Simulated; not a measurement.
CH8OSi2, SMILES [SiH3]CO[SiH3]: vertical energies of changing the electron count, run with an electronic-structure code, Python API.

`ch8osi2.xyz`
```text
12

Si   -1.67980    1.25790    0.15990
C    -0.15110    0.30670    0.39340
O     0.19430   -0.54630   -0.70620
Si    1.68650   -1.44880   -0.55610
H    -1.60810    2.20310   -1.04190
H    -1.98370    2.15440    1.35020
H    -2.87100    0.40630   -0.03890
H     0.69950    1.04540    0.57500
H    -0.27840   -0.27790    1.34280
H     2.76920   -0.54970   -0.32720
H     1.79550   -2.26460   -1.76030
H     1.50400   -2.34160    0.64350
```

The script, `ch8osi2_ip.py`:
```python
import dft as az


def single_point(molecule, charge=0, unpaired=0):
    calc = molecule.calculation().basis(gaussian="def2-TZVP").functional("b3lyp")
    if charge:
        calc = calc.charge(charge)
    if unpaired:
        calc = calc.spin("collinear", total=unpaired)
    report = calc.run().report
    if report["published_state_doubts"]:
        print("  doubts:", report["published_state_doubts"])
    return report["free_energy_ev"]


def main() -> None:
    system = az.Crystal.molecule_from_extxyz("ch8osi2.xyz")

    parent = single_point(system, 0, 0)
    cation = single_point(system, 1, 1)
    print(f"E(N)   = {parent:.5f} eV")
    print(f"E(N-1) = {cation:.5f} eV  (1 unpaired)")
    print(f"vertical ionisation energy {cation - parent:.3f} eV")


if __name__ == "__main__":
    main()
```

What does it cost to change the electron count at this fixed geometry?

At this unrelaxed geometry removing an electron costs 10.18 eV.

What the script printed:

```console
$ python ch8osi2_ip.py
E(N)   = -18972.92107 eV
E(N-1) = -18962.74222 eV  (1 unpaired)
vertical ionisation energy 10.179 eV
```

Total energies depend on the basis set; only differences at equal settings carry meaning. The geometry is a force-field or estimated start, not a minimum of this method, and the basis set is short of its limit. All parts are taken at fixed geometry, without zero-point energy. At an unrelaxed start these energies can be a whole eV from those at the minimum, and a small affinity can change sign. b3lyp holds the VWN-RPA fit, as in Gaussian; the form of ORCA and Turbomole is b3lyp5. Timing: 64 s on 1 thread of Arm Neoverse V1, with other jobs on the host, peak memory 0.77 GiB.
